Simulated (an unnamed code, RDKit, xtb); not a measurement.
# C3H11B2NS: ranking a sample of isomers

A sample of isomers of C3H11B2NS is drawn. Aim: find which of them has the lowest free energy at 298.15 K, then its properties. The sample is small against all isomers, and the most stable one of this formula need not be in it.

Plan: many cheap relaxations first (GFN2-xTB), then density-functional screening, relaxation at r2SCAN-D4/def2-SVP, vibrations (at GFN2-xTB) and a final energy. The numbers are computed, not measured.

**1. Candidates**

Isomers were taken from a list of plausible structures; this is a sample, not all of them. That gives 4 candidates.

```
label     SMILES     spin
 c068  CBNB(C)SC  singlet
 c233    CNBCBSC  singlet
 c299  BCCB(N)SC  singlet
 c949  CSCB(C)BN  singlet
```

Candidates are built by distance geometry, with a force field where one applies, in up to four conformers (letters a to d).

**2. Search with GFN2-xTB**

All 16 starts are relaxed the same way. One of them, c299d (taken from a list of plausible isomers, embedded by distance geometry and UFF), in full:

start.xyz

```xyz
18
c299d
C      0.675444    -1.113250     0.079688
C     -0.338997    -0.405121    -0.794963
C      0.340814     2.724125     0.952223
B      0.145612    -2.636189     0.569859
B      0.215565     1.028027    -1.184531
N      1.418052     1.202837    -2.149510
S     -0.703635     2.568100    -0.579281
H      0.784424    -3.309898     1.214782
H     -0.915990    -2.951796     0.208359
H      1.613519    -1.304219    -0.488295
H      0.926178    -0.579490     0.985088
H     -0.533922    -0.970393    -1.698936
H     -1.310434    -0.314948    -0.198451
H      1.704165     0.228235    -2.414461
H      1.058250     1.692524    -2.976387
H      0.210653     1.875626     1.506841
H      1.397374     2.810754     0.636238
H      0.039746     3.596485     1.459535
```

Command:

```console
$ xtb start.xyz --gfn 2 --opt
```

Log (excerpt; [...] marks lines left out):

```text
* xtb version 6.7.1
[...]
          :  # basis functions                  45          :
[...]
          :  # electrons                        40          :
[...]
          :  Hamiltonian                  GFN2-xTB          :
[...]
          :  net charge                          0          :
          :  unpaired electrons                  0          :
[...]
   *** convergence criteria satisfied after 13 iterations ***
[...]
   *** GEOMETRY OPTIMIZATION CONVERGED AFTER 56 ITERATIONS ***
[...]
   *** convergence criteria satisfied after 3 iterations ***
[...]
         ::                     SUMMARY                     ::
         :::::::::::::::::::::::::::::::::::::::::::::::::::::
         :: total energy             -20.686844927742 Eh    ::
         :: gradient norm              0.000501464418 Eh/a0 ::
         :: HOMO-LUMO gap              2.735276468073 eV    ::
         ::.................................................::
         :: SCC energy               -20.941063476780 Eh    ::
         :: -> isotropic ES            0.057618035253 Eh    ::
         :: -> anisotropic ES          0.007128917269 Eh    ::
         :: -> anisotropic XC          0.009439600132 Eh    ::
         :: -> dispersion             -0.011812506351 Eh    ::
         :: repulsion energy           0.254218549039 Eh    ::
         :: add. restraining           0.000000000000 Eh    ::
         :: total charge               0.000000000000 e     ::
         :::::::::::::::::::::::::::::::::::::::::::::::::::::
[...]
        20        2.0000           -0.3517293              -9.5710 (HOMO)
        21                         -0.2512097              -6.8358 (LUMO)
[...]
     #   Z          covCN         q      C6AA      α(0)
     1   6          3.722    -0.133    23.177     6.875
     2   6          3.721    -0.143    23.388     6.907
     3   6          3.744    -0.046    21.478     6.611
     4   5          2.779     0.244    17.684     7.031
     5   5          2.637     0.303    17.239     7.008
     6   7          2.585    -0.337    28.681     7.954
     7  16          1.893    -0.297   153.906    20.880
     8   1          0.939    -0.098     5.472     3.657
     9   1          0.939    -0.090     5.219     3.572
    10   1          0.924     0.040     2.453     2.449
    11   1          0.924     0.042     2.419     2.432
    12   1          0.924     0.018     2.767     2.601
    13   1          0.924     0.025     2.661     2.551
    14   1          0.860     0.161     1.326     1.804
[...]
     #   Z sym  total        # sym  WBO       # sym  WBO       # sym  WBO
 ---------------------------------------------------------------------------
     1   6      3.976 --     4      1.071     2      0.989    10      0.944
                            11      0.938
     2   6      3.979 --     5      0.996     1      0.989    12      0.975
                            13      0.974
     3   6      3.983 --     7      1.003    16      0.986    18      0.985
                            17      0.985
     4   5      3.133 --     1      1.071     9      0.982     8      0.978
     5   5      3.474 --     6      1.360     7      1.059     2      0.996
     6   7      3.347 --     5      1.360    14      0.957    15      0.956
     7  16      2.162 --     5      1.059     3      1.003
     8   1      0.990 --     4      0.978
     9   1      0.992 --     4      0.982
    10   1      0.998 --     1      0.944
[...]
molecular dipole:
                 x           y           z       tot (Debye)
 q only:        0.006      -0.359      -0.350
   full:       -0.075      -0.635      -0.376       1.885
molecular quadrupole (traceless):
[...]
          | TOTAL ENERGY              -20.686844927742 Eh   |
          | GRADIENT NORM               0.000501464418 Eh/α |
          | HOMO-LUMO GAP               2.735276468073 eV   |
           -------------------------------------------------
[...]
```

**3. The minima found**

16 of the 16 relaxations converged; 3 ended on a minimum already found. 13 distinct structures remain:

| label | start | SMILES after | spin | energy (kcal/mol) | note |
| --- | --- | --- | --- | --- | --- |
| c068d | drawn | CBNB(C)SC | singlet | 0.0 |  |
| c068c | drawn | CBNB(C)SC | singlet | 1.2 |  |
| c068b | drawn | CBNB(C)SC | singlet | 2.4 |  |
| c068a | drawn | CBNB(C)SC | singlet | 4.1 |  |
| c233c | drawn | CNBCBSC | singlet | 17.4 |  |
| c233a | drawn | CNBCBSC | singlet | 17.9 |  |
| c233b | drawn | CNBCBSC | singlet | 17.9 |  |
| c233d | drawn | CNBCBSC | singlet | 18.8 |  |
| c299d | drawn | BCCB(N)SC | singlet | 30.7 |  |
| c949d | drawn | CSCB(C)BN | singlet | 54.0 |  |
| c949c | drawn | C[S@+]1C[B@@-]1(C)BN | singlet | 55.0 | bonds changed |
| c949a | drawn | CSCB(C)BN | singlet | 55.4 |  |
| c949b | drawn | CSCB(C)BN | singlet | 56.6 |  |

**4. Single points on the low minima**

A choice of the minima (the low ones first, few conformers of a pattern, up to a cap) and the lowest that fell apart get a single point at r2SCAN-D4/def2-SVP on the tight-binding geometry, and one at HF/STO-3G for comparison. The lowest singlets are also tried as triplets at the same geometry (label ending in t). Within 30 kcal/mol but not screened, among others: c068b, c068a, c233b, c233d. The first, c068d:

input.yaml

```yaml
crystal:
  periodic: [false, false, false]
  atoms:
    - {symbol: C, position_ang: [2.172348, 1.055963, 0.519980]}
    - {symbol: C, position_ang: [-2.524393, 1.810354, 0.760026]}
    - {symbol: C, position_ang: [-1.480293, -1.056621, -2.369382]}
    - {symbol: B, position_ang: [0.629661, 1.356646, 0.684149]}
    - {symbol: B, position_ang: [-1.718040, 0.862788, -0.218651]}
    - {symbol: N, position_ang: [-0.303602, 0.737174, -0.171176]}
    - {symbol: S, position_ang: [-2.691362, -0.065604, -1.419523]}
    - {symbol: H, position_ang: [2.407717, 0.350369, -0.275160]}
    - {symbol: H, position_ang: [2.590105, 0.660561, 1.444630]}
    - {symbol: H, position_ang: [2.720859, 1.974596, 0.316150]}
    - {symbol: H, position_ang: [0.245446, 2.092113, 1.509246]}
    - {symbol: H, position_ang: [0.106163, 0.110886, -0.853334]}
    - {symbol: H, position_ang: [-2.381220, 1.517383, 1.798066]}
    - {symbol: H, position_ang: [-2.186477, 2.841365, 0.681602]}
    - {symbol: H, position_ang: [-3.592850, 1.796150, 0.558425]}
    - {symbol: H, position_ang: [-0.947791, -1.730596, -1.704256]}
    - {symbol: H, position_ang: [-0.793586, -0.400110, -2.896399]}
    - {symbol: H, position_ang: [-2.054797, -1.632864, -3.086936]}
basis:
  gaussian:
    orbitals: def2-SVP
hamiltonian:
  xc: r2scan
  dispersion: d4
scf:
  lower_state_search: "off"
```

Command:

```console
$ dft run input.yaml --threads 4 --pin off --max-ram 7830MiB --events-out events.jsonl --progress --plain --runs-dir runs
```

Log (excerpt; [...] marks lines left out):

```text
Warning: RAYON_NUM_THREADS=4 ignored (pool sized by the plan → 4); use --threads N
Functional definition: r2SCAN
  name "r2SCAN"
[...]
1797 factors; their error is unknown
[...]
mean field -16959.38165501 eV, -623.2457803397 hartree, gradient 7.7e-6 eV, S^2 0.000000; 0 other end points of the search recorded, 0 dependent functions left out
reference -16959.38166760 eV, -623.2457808025 hartree; 31, 31 occupied and 126, 126 virtual orbitals, 1797 factors
Total energy: -16959.49125785 eV, -623.2498081699 hartree
Checks for a lower state left out: stability, starts, cluster_reference, orbital_swaps, neighbouring_geometries, increment
```

It took 2.4 s on 4 threads of Arm Neoverse V1, shared host; peak memory 0.21 GiB.

Relative energies in kcal/mol, each column from its lowest structure that stays in one piece:

```
 label     SMILES     spin  GFN2-xTB  HF/STO-3G  r2SCAN-D4/def2-SVP
 c068d  CBNB(C)SC  singlet       0.0        0.0                 0.0
 c068c  CBNB(C)SC  singlet       1.2        2.2                 2.5
 c233c    CNBCBSC  singlet      17.4       35.8                34.1
 c233a    CNBCBSC  singlet      17.9       38.5                34.5
c068dt  CBNB(C)SC  triplet         –          –               115.5
c233ct    CNBCBSC  triplet         –          –               140.2
```

Measured from c068d, GFN2-xTB misplaces c233c by 17 kcal/mol against r2SCAN-D4/def2-SVP, so minima dropped on its energies alone could hide the lowest isomer.

**5. Third filter: density-functional geometries**

3 candidates are relaxed at r2SCAN-D4/def2-SVP (chosen among the lowest in one piece, one conformer a pattern, with other spins of them). The first, c068d:

Edit input.yaml of step 4 so:

```diff
@@ -28,2 +28,4 @@
 scf:
-  lower_state_search: "off"
+  lower_state_search: off
+relax:
+  f_tol: 0.006
```

Command:

```console
$ dft run input.yaml --threads 4 --pin off --max-ram 7830MiB --events-out events.jsonl --progress --plain --runs-dir runs
```

Log (excerpt; [...] marks lines left out):

```text
Warning: RAYON_NUM_THREADS=4 ignored (pool sized by the plan → 4); use --threads N
[...]
[... 2 set-up lines as earlier in the session ...]
[...]
1797 factors; their error is unknown
[...]
mean field -16959.38165476 eV, -623.2457803306 hartree, gradient 2.1e-6 eV, S^2 0.000000; 0 other end points of the search recorded, 0 dependent functions left out
[...]
reference -16959.38166735 eV, -623.2457807933 hartree; 31, 31 occupied and 126, 126 virtual orbitals, 1797 factors
relax step   1: F+E_penalty+E_count = -16959.49124501 eV  Δ(F+E_penalty+E_count) = +0.000e0 eV  max|allowed force component| = 9.068e-1 eV/Å  Δτ_max = 0.0000 Å  (19 SCF iters, accepted)
[...]
relax step   7: F+E_penalty+E_count = -16959.56882485 eV  Δ(F+E_penalty+E_count) = +1.451e-6 eV  max|allowed force component| = 1.528e-2 eV/Å  Δτ_max = 0.0034 Å  (13 SCF iters, rejected (line search))
[...]
Atom 9 at     2.728048     2.028635     0.376987 Å, force     0.000824     0.000332     0.000287 eV/Å
Atom 10 at     0.218313     2.117644     1.492634 Å, force     0.000518     0.002351    -0.000910 eV/Å
Atom 11 at     0.121382     0.071753    -0.881720 Å, force     0.000188    -0.000243    -0.000226 eV/Å
Atom 12 at    -2.318301     1.509515     1.803549 Å, force     0.000576     0.000054     0.000221 eV/Å
Atom 13 at    -2.150987     2.839592     0.659253 Å, force     0.000044     0.000370    -0.001163 eV/Å
Atom 14 at    -3.590786     1.789488     0.586472 Å, force    -0.000567    -0.000439    -0.000159 eV/Å
Atom 15 at    -0.988382    -1.763772    -1.746715 Å, force     0.000042    -0.000477     0.000727 eV/Å
Atom 16 at    -0.834901    -0.415609    -2.934326 Å, force     0.000330     0.001049    -0.000000 eV/Å
Atom 17 at    -2.119524    -1.637031    -3.117956 Å, force    -0.001020     0.000119    -0.000381 eV/Å
Dipole moment:     0.333929    -0.218732    -0.206005 e Å
Checks for a lower state left out: stability, starts, cluster_reference, orbital_swaps, neighbouring_geometries, increment
```

Run time: 23 s. Hardware: 4 threads of Arm Neoverse V1, shared host; peak memory 0.22 GiB.

Energy change by step (eV): 0.0000, -0.0678, -0.0765, -0.0773, -0.0775, -0.0776, -0.0776, -0.0776.

After the run. Some bond lengths: C1–B4 1.569 Å, C2–B5 1.573 Å, B4–N6 1.422 Å, B5–N6 1.440 Å, C3–S7 1.823 Å, B5–S7 1.814 Å, C1–H8 1.102 Å, C1–H9 1.104 Å, C1–H10 1.105 Å, B4–H11 1.211 Å, N6–H12 1.019 Å, C2–H13 1.103 Å, C2–H14 1.103 Å, C2–H15 1.100 Å, C3–H16 1.101 Å, C3–H17 1.101 Å. Some angles: C1–B4–N6 121.9°, C2–B5–N6 123.1°, C2–B5–S7 116.0°, N6–B5–S7 121.0°, B4–N6–B5 128.3°, C3–S7–B5 105.2°, C1–B4–H11 120.3°, N6–B4–H11 117.8°, B4–C1–H8 115.1°, B4–C1–H9 110.1°.

**6. Ranking at r2SCAN-D4/def2-SVP**

| label | spin | r2SCAN-D4/def2-SVP (kcal/mol) | r2SCAN-D4/def2-SVP, relaxed (kcal/mol) | time |
| --- | --- | --- | --- | --- |
| c068d | singlet | 0.0 | 0.0 | 23 s |
| c233c | singlet | 34.1 | 33.6 | 44 s |
| c068dt | triplet | 115.5 | 91.5 | 6.4 min |

c068d: Some bond lengths: C1–B4 1.569 Å, C2–B5 1.573 Å, B4–N6 1.422 Å, B5–N6 1.440 Å, C3–S7 1.823 Å, B5–S7 1.814 Å, C1–H8 1.102 Å, C1–H9 1.104 Å, C1–H10 1.105 Å, B4–H11 1.211 Å, N6–H12 1.019 Å, C2–H13 1.103 Å, C2–H14 1.103 Å, C2–H15 1.100 Å, C3–H16 1.101 Å, C3–H17 1.101 Å. Some angles: C1–B4–N6 121.9°, C2–B5–N6 123.1°, C2–B5–S7 116.0°, N6–B5–S7 121.0°, B4–N6–B5 128.3°, C3–S7–B5 105.2°, C1–B4–H11 120.3°, N6–B4–H11 117.8°, B4–C1–H8 115.1°, B4–C1–H9 110.1°.

c233c: Some bond lengths: C2–B4 1.588 Å, C2–B5 1.560 Å, C1–N6 1.447 Å, B4–N6 1.397 Å, C3–S7 1.826 Å, B5–S7 1.784 Å, C1–H8 1.104 Å, C1–H9 1.104 Å, C1–H10 1.099 Å, N6–H11 1.018 Å, B4–H12 1.214 Å, C2–H13 1.103 Å, C2–H14 1.101 Å, B5–H15 1.211 Å, C3–H16 1.098 Å, C3–H17 1.098 Å. Some angles: C2–B4–N6 121.1°, B4–C2–B5 101.5°, C2–B5–S7 125.8°, C1–N6–B4 127.3°, C3–S7–B5 105.3°, C2–B4–H12 121.6°, N6–B4–H12 117.3°, B4–C2–H13 110.8°, B4–C2–H14 109.9°, B5–C2–H13 110.8°.

c068dt: Some bond lengths: C1–B4 1.570 Å, C2–B5 1.582 Å, B4–N6 1.428 Å, B5–N6 1.518 Å, C3–S7 1.812 Å, B5–S7 1.942 Å, C1–H8 1.102 Å, C1–H9 1.105 Å, C1–H10 1.105 Å, B4–H11 1.212 Å, N6–H12 1.021 Å, C2–H13 1.108 Å, C2–H14 1.104 Å, C2–H15 1.102 Å, C3–H16 1.101 Å, C3–H17 1.100 Å. Some angles: C1–B4–N6 121.8°, C2–B5–N6 121.7°, C2–B5–S7 116.1°, N6–B5–S7 95.2°, B4–N6–B5 128.5°, C3–S7–B5 104.5°, C1–B4–H11 120.8°, N6–B4–H11 117.3°, B4–C1–H8 115.0°, B4–C1–H9 109.9°.

**7. Vibrations and thermal terms**

The lowest few in one piece go on as finalists. In this search the thermal terms come from GFN2-xTB at its own nearest minimum. The first, c068d:

start.xyz

```xyz
18
c068d
C      2.191384     1.079971     0.556118
C     -2.503842     1.799127     0.755509
C     -1.540290    -1.058315    -2.386134
B      0.648899     1.348794     0.661253
B     -1.717881     0.853335    -0.225896
N     -0.285339     0.710328    -0.200082
S     -2.727149    -0.070267    -1.417504
H      2.488324     0.363444    -0.227410
H      2.578920     0.713921     1.523424
H      2.728048     2.028635     0.376987
H      0.218313     2.117644     1.492634
H      0.121382     0.071753    -0.881720
H     -2.318301     1.509515     1.803549
H     -2.150987     2.839592     0.659253
H     -3.590786     1.789488     0.586472
H     -0.988382    -1.763772    -1.746715
H     -0.834901    -0.415609    -2.934326
H     -2.119524    -1.637031    -3.117956
```

Command:

```console
$ xtb start.xyz --gfn 2 --ohess tight
```

Log (excerpt; [...] marks lines left out):

```text
* xtb version 6.7.1
[...]
          :  # basis functions                  45          :
[...]
          :  # electrons                        40          :
[...]
          :  Hamiltonian                  GFN2-xTB          :
[...]
          :  net charge                          0          :
          :  unpaired electrons                  0          :
[...]
   *** convergence criteria satisfied after 13 iterations ***
[...]
   *** GEOMETRY OPTIMIZATION CONVERGED AFTER 10 ITERATIONS ***
[...]
   *** convergence criteria satisfied after 3 iterations ***
[...]
         ::                     SUMMARY                     ::
         :::::::::::::::::::::::::::::::::::::::::::::::::::::
         :: total energy             -20.735706696715 Eh    ::
         :: gradient norm              0.000091360401 Eh/a0 ::
         :: HOMO-LUMO gap              3.771371814702 eV    ::
         ::.................................................::
         :: SCC energy               -20.996868714003 Eh    ::
         :: -> isotropic ES            0.057895504348 Eh    ::
         :: -> anisotropic ES          0.007893258417 Eh    ::
         :: -> anisotropic XC          0.010290548896 Eh    ::
         :: -> dispersion             -0.010980467117 Eh    ::
         :: repulsion energy           0.261162017288 Eh    ::
         :: add. restraining           0.000000000000 Eh    ::
         :: total charge              -0.000000000000 e     ::
         :::::::::::::::::::::::::::::::::::::::::::::::::::::
[...]
        20        2.0000           -0.3673368              -9.9957 (HOMO)
        21                         -0.2287412              -6.2244 (LUMO)
[...]
molecular dipole:
                 x           y           z       tot (Debye)
 q only:        0.483      -0.219      -0.187
   full:        0.989      -0.340      -0.258       2.739
molecular quadrupole (traceless):
[...]
          | TOTAL ENERGY              -20.735706696729 Eh   |
          | TOTAL ENTHALPY            -20.578680426245 Eh   |
          | TOTAL FREE ENERGY         -20.626960620805 Eh   |
          | GRADIENT NORM               0.000091470436 Eh/α |
[...]
```

**8. Thermal terms of the finalists**

As xtb prints them, at 298.15 K, with its own treatment of low modes:

```csv
label,SMILES,spin,lowest mode (cm⁻¹),zero-point (kcal/mol),G − E (kcal/mol)
c068d,CBNB(C)SC,singlet,63,91.1,68.2
c233c,CNBCBSC,singlet,34,91.0,68.7
c068dt,CBNB(C)SC,triplet,34,88.1,64.1
```

**9. Last filter: a higher level**

Each finalist gets a single point at CCSD(T)/def2-SVP + MP2/def2-TZVPP - MP2/def2-SVP.

c068d, CCSD(T)/def2-SVP:

input.yaml

```yaml
crystal:
  periodic: [false, false, false]
  atoms:
    - symbol: C
      position_ang: [2.191384, 1.079971, 0.556118]
    - symbol: C
      position_ang: [-2.503842, 1.799127, 0.755509]
    - symbol: C
      position_ang: [-1.540290, -1.058315, -2.386134]
    - symbol: B
      position_ang: [0.648899, 1.348794, 0.661253]
    - symbol: B
      position_ang: [-1.717881, 0.853335, -0.225896]
    - symbol: "N"
      position_ang: [-0.285339, 0.710328, -0.200082]
    - symbol: S
      position_ang: [-2.727149, -0.070267, -1.417504]
    - symbol: H
      position_ang: [2.488324, 0.363444, -0.227410]
    - symbol: H
      position_ang: [2.578920, 0.713921, 1.523424]
    - symbol: H
      position_ang: [2.728048, 2.028635, 0.376987]
    - symbol: H
      position_ang: [0.218313, 2.117644, 1.492634]
    - symbol: H
      position_ang: [0.121382, 0.071753, -0.881720]
    - symbol: H
      position_ang: [-2.318301, 1.509515, 1.803549]
    - symbol: H
      position_ang: [-2.150987, 2.839592, 0.659253]
    - symbol: H
      position_ang: [-3.590786, 1.789488, 0.586472]
    - symbol: H
      position_ang: [-0.988382, -1.763772, -1.746715]
    - symbol: H
      position_ang: [-0.834901, -0.415609, -2.934326]
    - symbol: H
      position_ang: [-2.119524, -1.637031, -3.117956]
basis:
  gaussian:
    orbitals: def2-SVP
correlation:
  method: ccsd_t
  frozen_orbitals: {"N": 1, S: 5, H: 0, B: 1, C: 1}
```

Command:

```console
$ dft run input.yaml --threads 4 --pin off --max-ram 7830MiB --events-out events.jsonl --progress --plain --runs-dir runs
```

Log (excerpt; [...] marks lines left out):

```text
Warning: RAYON_NUM_THREADS=4 ignored (pool sized by the plan → 4); use --threads N
Functional definition: HF
  name "HF"
[...]
1602 factors; integrals over basis functions are off by at most 1.5e-3 eV
[...]
mean field -16903.67940209 eV, -621.1987603014 hartree, gradient 4.8e-6 eV, S^2 0.000000; 0 other end points of the search recorded, 0 dependent functions left out
11 core orbitals not correlated: weight in the atoms' cores, before any rotation towards them, 1.000 or more for the frozen orbitals, at most 0.000 for the correlated occupied ones
reference -16903.67940209 eV, -621.1987603014 hartree; 20, 20 occupied and 126, 126 virtual orbitals, 1602 factors
second order -24.47223963 eV of doubles, -0.00000000 eV of singles
cycle   1  -25.97103784 eV  change    -1.5e0 eV  update   1.1e-1
[...]
cycle   9  -26.77395232 eV  change   -1.1e-5 eV  update   3.3e-5
perturbative correction -0.83729815 eV, -0.0307701394 hartree
Total energy: -16931.29065256 eV, -622.2134550405 hartree
```

Wall time 48 s (4 threads of Arm Neoverse V1, shared host); peak memory 1.6 GiB.

(Continued in part 2 of 2.)
